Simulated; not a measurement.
# YPt2: from a guess to a relaxed structure, part 2 of 2

Where does this trial cell of YPt2 go when cell and atoms are let free?

DFT PBE, scalar-relativistic, plane waves, PAW. Earlier steps stand in the parts before.

## (4) Coarse relaxation, continued

The end of the coarse run is made exact in the group found at a tolerance of 0.06 Å and reduced to its primitive cell.

Input file input.yaml:

```yaml
crystal:
  lattice:
    - [0.0, 3.2323091664, 3.2323091664]
    - [3.2323091664, 0.0, 3.2323091664]
    - [3.2323091664, 3.2323091664, 0.0]
  atoms:
    - { symbol: "Y", position: [0.5, 0.5, 0.5] }
    - { symbol: Pt, position: [0.0, 0.0, 0.0] }
    - { symbol: Pt, position: [0.25, 0.25, 0.25] }
basis:
  ecutwfc: 420
kpoints:
  mp_grid: { grid: [6, 6, 6] }
hamiltonian:
  xc: pbe
scf:
  occupations: { method: gaussian, width: 0.1 }
  lower_state_search: "off"
output:
  forces: true
  stress: true
  eigenvalues: true
relax:
  adjacent_minimum: "off"
  f_tol: 0.04
  max_steps: 70
  cell: { stress_tol: 0.4 }
```

Launch:

```console
$ dft run input.yaml --threads 1 --pin off --max-ram 2048MiB --backend cpu --events-out ev --progress --plain --runs-dir out
```

What it wrote, cut to the lines that bear on the results:

```text
Warning: RAYON_NUM_THREADS=1 ignored (pool sized by the plan → 1); use --threads N
[...]
Pseudopotentials: kind: paw
Pseudopotential: Y, paw, valence charge 11, recommended cutoff 420 eV (normal), Y.paw
Pseudopotential: Pt, paw, valence charge 18, recommended cutoff 420 eV (normal), Pt.paw
Functional definition: PBE
[...]
Crystal: 3 atoms, lattice volume = 67.541 Å³
[...]
--- Relaxed structure (1 steps of the walk, 1 accepted, 1 SCFs on fresh bases) ---
  F+E_penalty+E_count = -28897.00086983 eV   max|allowed force component| = 2.209e-16 eV/Å   (the final SCF, on the basis selected at the relaxed cell)
  cell:  # Å, volume = 67.5412 Å³
    - [0.0, 3.2323091664, 3.2323091664]
    - [3.2323091664, 0.0, 3.2323091664]
    - [3.2323091664, 3.2323091664, 0.0]
  atoms:
    - { symbol: Y, position: [0.5, 0.5, 0.5] }
    - { symbol: Pt, position: [0.0, 0.0, 0.0] }
    - { symbol: Pt, position: [0.25, 0.25, 0.25] }
```

Wall time 8.8 s (1 thread of Intel Xeon Platinum 8259CL at 2.50GHz (Skylake/Cascade Lake), shared host); peak memory 0.42 GiB.

The steps of the relaxation:

| step | E - E(step 1) (eV/cell) | largest force component (eV/Å) | pressure (GPa) | volume (Å³) |
| --- | --- | --- | --- | --- |
| 1 | 0.0000 | 0.0000 | -0.18 | 67.54 |
| 2 | 0.0000 | 0.0000 | -0.18 | 67.54 |

Step 1 is the start. Step 2 repeats the geometry before it on a plane-wave basis chosen anew for that cell, so its energy need not be comparable with the rows above.

Lengths and angles in the start's conventional setting:

|  | before | after | change |
| --- | --- | --- | --- |
| a (Å) | 6.465 | 6.465 | 0.0 % |
| b (Å) | 6.465 | 6.465 | 0.0 % |
| c (Å) | 6.465 | 6.465 | 0.0 % |
| volume (Å³/atom) | 22.51 | 22.51 | 0.0 % |
| shortest distance (Å) | 2.799 | 2.799 | 0.0 % |
| space group (0.01 Å) | F-43m | F-43m | same |

The run keeps the 24 symmetry operations of the start, so it could not have lowered the symmetry.

## (5) Full relaxation

The end of the coarse run is made exact in the group found at a tolerance of 0.06 Å and reduced to its primitive cell.

Input file input.yaml:

```yaml
crystal:
  lattice:
    - [0.0, 3.2323091664, 3.2323091664]
    - [3.2323091664, 0.0, 3.2323091664]
    - [3.2323091664, 3.2323091664, 0.0]
  atoms:
    - { symbol: "Y", position: [0.5, 0.5, 0.5] }
    - { symbol: Pt, position: [0.0, 0.0, 0.0] }
    - { symbol: Pt, position: [0.75, 0.75, 0.75] }
basis:
  ecutwfc: 420
kpoints:
  mp_grid: { grid: [12, 12, 12] }
hamiltonian:
  xc: pbe
scf:
  occupations: { method: gaussian, width: 0.1 }
output:
  forces: true
  stress: true
  eigenvalues: true
  write_density: true
  write_potential: true
  elf: true
  volumetric_format: npy
relax:
  adjacent_minimum: "off"
  f_tol: 0.01
  max_steps: 80
  cell: { stress_tol: 0.05 }
```

Launch:

```console
$ dft run input.yaml --threads 1 --pin off --max-ram 2048MiB --backend cpu --events-out ev --progress --plain --runs-dir out
```

What it wrote:

```text
Warning: RAYON_NUM_THREADS=1 ignored (pool sized by the plan → 1); use --threads N
Engine: dft, x86_64-unknown-linux-gnu
Pseudopotentials: kind: paw
Pseudopotential: Y, paw, valence charge 11, recommended cutoff 420 eV (normal), Y.paw
Pseudopotential: Pt, paw, valence charge 18, recommended cutoff 420 eV (normal), Pt.paw
Functional definition: PBE
  parameter kappa = 0.804
  parameter beta = 0.06672455060314922
  exchange = pbe_x(kappa = kappa, mu = beta*pi^2/3)
  correlation = pbe_c(beta = beta)
Crystal: 3 atoms, lattice volume = 67.541 Å³
Basis set: ecut = 420 eV, 1363 PW (Γ), exchange–correlation on 64×64×64 points (8 copies of the dense FFT grid, shifted against one another)
Bands: 29, of which v1, the nominal top of the filled ones, is band 24 counted from 1 (23 counted from 0)
Symmetry: 24 space group operations
Space group: F-43m (ITA 216), of the structure as read, at distance tolerance 4.1e-5 Å
k-points: 72 of 1728 (time reversal used)
Non-local potential: Y, projectors of the file, l = 0: 3, l = 1: 2, l = 2: 2, l = 3: 1
Non-local potential: Pt, projectors of the file, l = 0: 3, l = 1: 2, l = 2: 2, l = 3: 1
PAW form: soft (Blöchl's): semilocal exchange-correlation on the pseudo side does not see the compensation charge
PAW one-centre angular grid: Y, 590 points (default); XC on 64 Gauss nodes
PAW one-centre angular grid: Pt, 590 points (default); XC on 64 Gauss nodes
Initial density: superposition of atomic densities (neutral atoms: chi_scale 0, normalization atom), corrected by the library's trained network
Initial wavefunctions: pseudopotential atomic-orbital guess
Functional: x = pbe(κ = 0.804, μ = 0.2195149727645171), c = pbe(β = 0.06672455060314922)
SCF iter   1: F=—  HF=-28897.001546 eV  |F-HF|=—  |Δ(HF+E_count)|=         —  Δρ=4.20e-3  dr2=1.07e-2  ethr=1.77e-3  ⟨swp⟩=5.2  Hψ=7529  notcnv=0
preconditioner: auto → LDOS  [metal: Δε(μ)=0.051 eV  Ē_g=9.781 eV  σ=0.100 eV  W_gap=0.28  n_scr=14 (ndim 8)  ℏωp=24.3 eV  f_vac=0.031  D(μ)=1.43/eV (n_scr^D=14)  β→1.0]
SCF iter   2: F=—  HF=-28897.006010 eV  |F-HF|=—  |Δ(HF+E_count)|=   4.46e-3  Δρ=4.02e-3  dr2=1.56e-2  ethr=2.27e-5  ⟨swp⟩=2.0  Hψ=4217  notcnv=0
SCF iter   3: F=—  HF=-28897.003128 eV  |F-HF|=—  |Δ(HF+E_count)|=   2.88e-3  Δρ=5.89e-4  dr2=3.00e-4  ethr=2.27e-5  ⟨swp⟩=2.0  Hψ=2842  notcnv=0  defer=2
SCF iter   4: F=—  HF=-28897.003077 eV  |F-HF|=—  |Δ(HF+E_count)|=   5.15e-5  Δρ=1.67e-4  dr2=1.75e-5  ethr=6.38e-7  ⟨swp⟩=2.1  Hψ=3235  notcnv=0  defer=1
SCF iter   5: F=—  HF=-28897.003076 eV  |F-HF|=—  |Δ(HF+E_count)|=   9.41e-7  Δρ=2.27e-5  dr2=3.35e-7  ethr=3.73e-8  ⟨swp⟩=2.0  Hψ=3359  notcnv=0  defer=1
SCF iter   6: F=-28897.003076 eV  HF=-28897.003076 eV  |F-HF|=2.48e-9  |Δ(HF+E_count)|=   4.95e-8  Δρ=3.00e-6  dr2=4.14e-9  ethr=2.13e-10  ⟨swp⟩=11.5  Hψ=13578  notcnv=0
SCF 1 converged in 6 iterations: F = -28897.003076 eV  dr2 = 4.14e-9
relax step   1: F+E_penalty+E_count = -28897.00307575 eV  Δ(F+E_penalty+E_count) = +0.000e0 eV  max|allowed force component| = 4.749e-16 eV/Å  Δτ_max = 0.0000 Å  P = -0.204 GPa  Ω = 67.541 Å³  (6 SCF iters, dr2 threshold 1.00e-7 eV, accepted)
Crystal: 3 atoms, lattice volume = 67.213 Å³
Initial density: handed on by an earlier stage of this run
Initial wavefunctions: those handed on with the density
iter 1 solved again at ethr=1.45e-6 eV; its pass at ethr=3.10e-3 eV (dr2=6.80e-4 eV) is discarded
SCF iter   1: F=—  HF=-28897.003153 eV  |F-HF|=—  |Δ(HF+E_count)|=         —  Δρ=7.76e-4  dr2=8.38e-4  ethr=1.45e-6  ⟨swp⟩=2.4  Hψ=8958  notcnv=0
preconditioner: auto → LDOS  [metal: Δε(μ)=0.055 eV  Ē_g=9.779 eV  σ=0.100 eV  W_gap=0.30  n_scr=14 (ndim 8)  ℏωp=24.4 eV  f_vac=0.033  D(μ)=1.45/eV (n_scr^D=14)  β→1.0]
SCF iter   2: F=—  HF=-28897.003135 eV  |F-HF|=—  |Δ(HF+E_count)|=   1.84e-5  Δρ=8.59e-4  dr2=7.41e-4  ethr=1.45e-6  ⟨swp⟩=2.0  Hψ=2921  notcnv=0
SCF iter   3: F=—  HF=-28897.002996 eV  |F-HF|=—  |Δ(HF+E_count)|=   1.39e-4  Δρ=5.85e-5  dr2=1.61e-6  ethr=1.45e-6  ⟨swp⟩=2.0  Hψ=2762  notcnv=0
SCF iter   4: F=—  HF=-28897.002998 eV  |F-HF|=—  |Δ(HF+E_count)|=   2.56e-6  Δρ=1.53e-5  dr2=1.69e-7  ethr=2.22e-10  ⟨swp⟩=9.9  Hψ=14464  notcnv=0
SCF iter   5: F=-28897.002998 eV  HF=-28897.002998 eV  |F-HF|=2.04e-9  |Δ(HF+E_count)|=   1.83e-8  Δρ=2.40e-6  dr2=4.21e-9  ethr=2.22e-10  ⟨swp⟩=7.9  Hψ=11290  notcnv=0
SCF 2 converged in 5 iterations: F = -28897.002998 eV  dr2 = 4.21e-9
relax step   2: F+E_penalty+E_count = -28897.00299811 eV  Δ(F+E_penalty+E_count) = +7.763e-5 eV  max|allowed force component| = 4.005e-16 eV/Å  Δτ_max = 0.0000 Å  P = +0.349 GPa  Ω = 67.213 Å³  energy of the carried Pulay correction = +6.818e-5 eV  (5 SCF iters, dr2 threshold 1.04e-7 eV, rejected (line search))
Crystal: 3 atoms, lattice volume = 67.419 Å³
iter 1 solved again at ethr=5.57e-7 eV; its pass at ethr=3.10e-3 eV (dr2=2.62e-4 eV) is discarded
SCF iter   1: F=—  HF=-28897.003238 eV  |F-HF|=—  |Δ(HF+E_count)|=         —  Δρ=4.89e-4  dr2=3.34e-4  ethr=5.57e-7  ⟨swp⟩=2.3  Hψ=8970  notcnv=0
preconditioner: auto → LDOS  [metal: Δε(μ)=0.053 eV  Ē_g=9.775 eV  σ=0.100 eV  W_gap=0.29  n_scr=14 (ndim 8)  ℏωp=24.4 eV  f_vac=0.033  D(μ)=1.44/eV (n_scr^D=14)  β→1.0]
SCF iter   2: F=—  HF=-28897.003234 eV  |F-HF|=—  |Δ(HF+E_count)|=   3.41e-6  Δρ=5.48e-4  dr2=3.04e-4  ethr=5.57e-7  ⟨swp⟩=2.0  Hψ=2921  notcnv=0
SCF iter   3: F=—  HF=-28897.003175 eV  |F-HF|=—  |Δ(HF+E_count)|=   5.88e-5  Δρ=3.96e-5  dr2=8.43e-7  ethr=5.57e-7  ⟨swp⟩=2.0  Hψ=2783  notcnv=0
SCF iter   4: F=—  HF=-28897.003179 eV  |F-HF|=—  |Δ(HF+E_count)|=   3.72e-6  Δρ=9.96e-6  dr2=7.10e-8  ethr=1.79e-9  ⟨swp⟩=2.0  Hψ=3319  notcnv=0
SCF iter   5: F=—  HF=-28897.003179 eV  |F-HF|=—  |Δ(HF+E_count)|=   7.62e-9  Δρ=1.45e-6  dr2=1.53e-9  ethr=1.51e-10  ⟨swp⟩=2.0  Hψ=2909  notcnv=0
SCF iter   6: F=—  HF=-28897.003179 eV  |F-HF|=—  |Δ(HF+E_count)|=  5.46e-11  Δρ=3.60e-7  dr2=8.14e-11  ethr=3.24e-12  ⟨swp⟩=2.1  Hψ=3247  notcnv=0
SCF iter   7: F=-28897.003179 eV  HF=-28897.003179 eV  |F-HF|=0.00e0  |Δ(HF+E_count)|=  3.64e-12  Δρ=5.47e-8  dr2=2.18e-12  ethr=1.00e-12  ⟨swp⟩=5.8  Hψ=8576  notcnv=0
SCF 3 converged in 7 iterations: F = -28897.003179 eV  dr2 = 2.18e-12
relax step   3: F+E_penalty+E_count = -28897.00317905 eV  Δ(F+E_penalty+E_count) = -1.033e-4 eV  max|allowed force component| = 4.668e-16 eV/Å  Δτ_max = 0.0000 Å  P = -0.001 GPa  Ω = 67.419 Å³  energy of the carried Pulay correction = +2.521e-5 eV  (7 SCF iters, accepted)
Initial wavefunctions: pseudopotential atomic-orbital guess (no wavefunctions were taken with the density)
iter 1 solved again at ethr=1.20e-7 eV; its pass at ethr=3.10e-3 eV (dr2=5.66e-5 eV) is discarded
SCF iter   1: F=—  HF=-28897.003151 eV  |F-HF|=—  |Δ(HF+E_count)|=         —  Δρ=4.14e-6  dr2=2.34e-9  ethr=1.20e-7  ⟨swp⟩=3.1  Hψ=12712  notcnv=0
eigensolver tolerance schedule: the retry pair's looser diagonalisation over-reported the residual by 24198.22 of it (diagonalisation noise at 15.58 of the residual, at the tolerance the schedule requests for it); recorded, not acted on — ethr = c·dr2/N_el stays at c = 1.0e-1
preconditioner: auto → LDOS  [metal: Δε(μ)=0.054 eV  Ē_g=9.772 eV  σ=0.100 eV  W_gap=0.30  n_scr=14 (ndim 8)  ℏωp=24.4 eV  f_vac=0.033  D(μ)=1.45/eV (n_scr^D=14)  β→1.0]
SCF iter   2: F=—  HF=-28897.003152 eV  |F-HF|=—  |Δ(HF+E_count)|=   1.35e-6  Δρ=1.39e-6  dr2=5.59e-10  ethr=4.97e-12  ⟨swp⟩=3.7  Hψ=4774  notcnv=0
SCF iter   3: F=—  HF=-28897.003152 eV  |F-HF|=—  |Δ(HF+E_count)|=  1.67e-10  Δρ=3.74e-7  dr2=9.43e-11  ethr=1.19e-12  ⟨swp⟩=2.1  Hψ=3625  notcnv=0
SCF iter   4: F=—  HF=-28897.003152 eV  |F-HF|=—  |Δ(HF+E_count)|=  1.82e-11  Δρ=2.31e-7  dr2=3.85e-11  ethr=1.00e-12  ⟨swp⟩=6.9  Hψ=9429  notcnv=0
SCF iter   5: F=-28897.003152 eV  HF=-28897.003152 eV  |F-HF|=1.09e-11  |Δ(HF+E_count)|=  1.46e-11  Δρ=5.33e-8  dr2=1.77e-12  ethr=1.00e-12  ⟨swp⟩=5.0  Hψ=8283  notcnv=0
SCF 4 converged in 5 iterations: F = -28897.003152 eV  dr2 = 1.77e-12
relax step   4: F+E_penalty+E_count = -28897.00315225 eV  Δ(F+E_penalty+E_count) = +2.680e-5 eV  max|allowed force component| = 3.681e-16 eV/Å  Δτ_max = 0.0000 Å  P = -0.001 GPa  Ω = 67.419 Å³  stress off target by 7.34e-4 GPa  SCF on the basis re-selected at this cell (its energy is not comparable with the rows above)  (5 SCF iters)
basis re-selected at this cell: Δ(F+E_penalty+E_count) = +2.680e-5 eV, ΔP = +0.000 GPa vs the last step (what re-selecting the basis moved, of the pressure what is left beyond the Pulay correction that the steps carried, after the strain that the cell walked since its last selection, with what the two solves' SCF thresholds leave and, on support functions, any second-order correction that the steps lacked; it is no measure of the basis error at this ecutwfc). This SCF's stress stands 7.34e-4 GPa from its target on what of the cell is left free (relax.cell.stress_tol is 5.00e-2 GPa) and its largest allowed force component is 3.68e-16 eV/Å (relax.f_tol is 1.00e-2 eV/Å): within both
SCF converged after 5 iterations
Free energy (F): -28897.003152 eV
Harris-Foulkes:  -28897.003152 eV  (|F-HF|=1.09e-11)
Internal energy: -28896.995922 eV  (E = F + TS)
E sigma→0 (E₀):  -28896.999537 eV
Entropy (-TS):   -0.007230 eV (-2.410 meV/atom)
Fermi energy:    14.032711 eV
--- Per-component energies (eV) ---
  E_band       = -626.354238
  E_kinetic    = 1584.555429
  E_local      = -5090.912289  (includes V_loc(G=0)·N_el)
  E_nonlocal   = 450.631266
  E_hartree    = 1934.536226
  E_xc         = -697.841015
  E_vxc        = -805.738123  (∫ρ·V_xc dr)
  E_paw        = -21734.973035  (= ΣΔE_a)
  E_vpaw       = -633.963478  (= ΣTr[D̂ρ^β])
  E_aug_tail   = 0.000403  (compensation charges beyond the density's cutoff)
  E_ewald      = -5342.992907
  E_smearing   = -0.007230  (= −TS)
  E_closure    = 0.000000  (closes the sum)
  Σ components = -28897.003152   (vs F -28897.003152, Δ=0.00e0)
--- Forces (eV/Å), atoms counted from 1 ---
  atom   1  Y     -0.00000000    -0.00000000     0.00000000
  atom   2  Pt    -0.00000000     0.00000000    -0.00000000
  atom   3  Pt     0.00000000    -0.00000000    -0.00000000
  max |Σ_I F_I| component: 2.28e-16 eV/Å
--- Stress (GPa, compression-positive) ---
       -0.000734       0.000000       0.000000
        0.000000      -0.000734       0.000000
        0.000000       0.000000      -0.000734
  P = ⅓ Tr σ = -0.0007 GPa (-0.007 kbar)
--- Band table (eV; the first three rows and the last of 72) ---
  k-point 0: bands = ["-83.5619", "-83.2693", "-37.8370", "-37.8370", "-37.8370", "-37.4956", "-37.4956", "-37.4956", "-28.0703", "-8.0951", "-8.0951", "-8.0951", "7.3597", "10.0677", "10.0677", "10.8757", "10.8757", "10.8757", "11.8105", "11.8105", "11.8105", "13.4731", "13.4731", "17.0922", "17.0922", "17.0922", "19.1020", "19.1020", "19.9410"]
  k-point 1: bands = ["-83.5619", "-83.2693", "-37.8372", "-37.8372", "-37.8368", "-37.4959", "-37.4954", "-37.4954", "-28.0699", "-8.0987", "-8.0955", "-8.0955", "7.4552", "10.1039", "10.1039", "10.8029", "10.8597", "10.8597", "11.8414", "11.8414", "11.8586", "13.4642", "13.4642", "16.7339", "17.0136", "17.0136", "18.9568", "18.9568", "20.1748"]
  k-point 2: bands = ["-83.5619", "-83.2694", "-37.8380", "-37.8380", "-37.8365", "-37.4966", "-37.4946", "-37.4946", "-28.0689", "-8.1085", "-8.0966", "-8.0966", "7.7311", "10.2072", "10.2072", "10.6516", "10.8170", "10.8170", "11.9282", "11.9282", "11.9376", "13.4319", "13.4319", "15.9391", "16.7888", "16.7888", "18.6757", "18.6757", "20.1011"]
  k-point 71: bands = ["-83.5616", "-83.2696", "-37.8471", "-37.8459", "-37.8261", "-37.5075", "-37.4870", "-37.4869", "-28.0633", "-8.1320", "-8.1157", "-8.1057", "9.6553", "10.0636", "10.1674", "10.3463", "10.8853", "11.5531", "11.6801", "11.9063", "13.1910", "13.4436", "13.6169", "13.8590", "14.5691", "15.6873", "18.2673", "18.4117", "18.5936"]
--- Relaxed structure (3 steps of the walk, 2 accepted, 1 SCFs on fresh bases) ---
  F+E_penalty+E_count = -28897.00315225 eV   max|allowed force component| = 3.681e-16 eV/Å   (the final SCF, on the basis selected at the relaxed cell)
  cell:  # Å, volume = 67.4195 Å³
    - [-3.057223219737354e-34, 3.2303667395169575, 3.2303667395169575]
    - [3.2303667395169575, -4.0762976263164716e-34, 3.2303667395169575]
    - [3.2303667395169575, 3.2303667395169575, -5.095372032895589e-34]
  atoms:
    - { symbol: Y, position: [0.5, 0.5, 0.5] }
    - { symbol: Pt, position: [1.9303934683639365e-34, -1.8970327935137863e-34, -3.3992976013007927e-34] }
    - { symbol: Pt, position: [0.75, 0.75, 0.75] }
```

Wall time 1.8 min (1 thread of Intel Xeon Platinum 8259CL at 2.50GHz (Skylake/Cascade Lake), shared host); peak memory 0.51 GiB.

Step by step:

| step | energy from step 1 (eV/cell) | largest force component (eV/Å) | pressure (GPa) | volume (Å³) |
| --- | --- | --- | --- | --- |
| 1 | 0.0000 | 0.0000 | -0.20 | 67.54 |
| 2 | 0.0001 | 0.0000 | 0.35 | 67.21 |
| 3 | -0.0001 | 0.0000 | 0.00 | 67.42 |
| 4 | -0.0001 | 0.0000 | 0.00 | 67.42 |

Step 1 is the start. Step 4 repeats the geometry before it on a plane-wave basis chosen anew for that cell, so its energy need not be comparable with the rows above. Step 2 was tried and not accepted.

Lengths and angles in the start's conventional setting:

|  | before | after | change |
| --- | --- | --- | --- |
| a (Å) | 6.465 | 6.461 | -0.1 % |
| b (Å) | 6.465 | 6.461 | -0.1 % |
| c (Å) | 6.465 | 6.461 | -0.1 % |
| volume (Å³/atom) | 22.51 | 22.47 | -0.2 % |
| shortest distance (Å) | 2.799 | 2.798 | -0.1 % |
| space group (0.01 Å) | F-43m | F-43m | same |

Forces and stress were held to the start's 24 operations: a distortion of lower symmetry was not tested.

Axes a, b and c in the maps are those of this run's conventional cell (a, b, c = 6.461, 6.461, 6.461 Å).

Density in a lattice plane of the grid's cell (edges 6.46 and 6.46 Å, at 0.000 of the third edge), which holds Y and Pt.

Values in e/Å³, 12 rows by 12 columns:
```
 6.35  2.74  0.40  0.14  0.24  1.58  2.94  1.57  0.24  0.14  0.40  2.74
 0.66  0.40  0.19  0.13  0.13  0.24  0.40  0.24  0.13  0.13  0.19  0.40
 0.16  0.14  0.13  0.13  0.13  0.14  0.16  0.14  0.13  0.13  0.13  0.14
 0.40  0.24  0.13  0.13  0.19  0.40  0.66  0.40  0.19  0.13  0.13  0.24
 2.94  1.58  0.24  0.14  0.40  2.74  6.35  2.74  0.40  0.14  0.24  1.57
 3.17  2.94  0.40  0.16  0.66  6.35 12.03  6.35  0.66  0.16  0.40  2.94
 2.94  1.57  0.24  0.14  0.40  2.74  6.35  2.74  0.40  0.14  0.24  1.58
 0.40  0.24  0.13  0.13  0.19  0.40  0.66  0.40  0.19  0.13  0.13  0.24
 0.16  0.14  0.13  0.13  0.13  0.14  0.16  0.14  0.13  0.13  0.13  0.14
 0.66  0.40  0.19  0.13  0.13  0.24  0.40  0.24  0.13  0.13  0.19  0.40
 6.35  2.74  0.40  0.14  0.24  1.57  2.94  1.58  0.24  0.14  0.40  2.74
12.03  6.35  0.66  0.16  0.40  2.94  3.17  2.94  0.40  0.16  0.66  6.35
```
Columns run along the first of these edges and rows up along the second, over one cell in 12 and 12 even steps from the bottom left corner. Atoms in the plane (fractional): Y at (0.00, 0.50), Y at (0.50, 0.00), Pt at (0.00, 0.00), Pt at (0.50, 0.50).

ELF in the same plane.

Ten even steps from ' ' (0.10) to '@' (0.85):
```
####**==--::..  ..%%@@@@##@@@@%%..  ..::--==**##
****==--::::..    --%%@@@@@@%%--    ..::::--==**
==--::::::::::..    ::==++==::    ..::::::::::--
--::::::::::::::..              ..::::::::::::::
......::::::::::::::............::::::::::......
        ..::::::::::::::--::::::::::::::..      
++==::    ..::::::::::--==--::::::::::..    ::==
@@@@%%--    ..::::--==******==--::::..    --%%@@
##@@@@%%..  ..::--==**######**==--::..  ..%%@@@@
--**@@@@::  ..::--++##########++--::..  ::@@@@**
##@@@@%%..  ..::--==**######**==--::..  ..%%@@@@
@@@@%%--    ..::::--==******==--::::..    --%%@@
++==::    ..::::::::::--==--::::::::::..    ::==
        ..::::::::::::::--::::::::::::::..      
........::::::::::............::::::::::::::....
--::::::::::::::..              ..::::::::::::::
==--::::::::::..    ::==++==::    ..::::::::::--
****==--::::..    --%%@@@@@@%%--    ..::::--==**
####**==--::..  ..%%@@@@##@@@@%%..  ..::--==**##
######++--::..  ::@@@@**--**@@@@::  ..::--++####
```
Columns run along the first of these edges and rows up along the second, over one cell in 24 and 20 even steps from the bottom left corner. Atoms in the plane (fractional): Y at (0.00, 0.50), Y at (0.50, 0.00), Pt at (0.00, 0.00), Pt at (0.50, 0.50).

Both are smooth fields of the valence electrons: close to the nuclei they are not physical.

## (6) What came out

What follows sums up all 2 parts. Changes of volume or cell count from the first structure of part 1.

| quantity | value |
| --- | --- |
| symmetry at the end (tolerance 0.05 Å) | space group F-43m (No. 216) |
| conventional cell | a = 6.461 Å, b = 6.461 Å, c = 6.461 Å, α = 90.00°, β = 90.00°, γ = 90.00° |
| volume | 22.47 Å³/atom |
| energy over the elements | -0.76 eV/atom |
| gap on the mesh | none (metal) |

What this shows: The space group F-43m (No. 216) is kept, and the volume per atom shrinks by 47.9 % from the first guess. It lies below the elements, which doesn't yet make it stable: competing phases were not computed in this session. No finished test with a distortion of lower symmetry is shown, so the end may be a saddle point. The runs treat Pt without spin-orbit coupling.
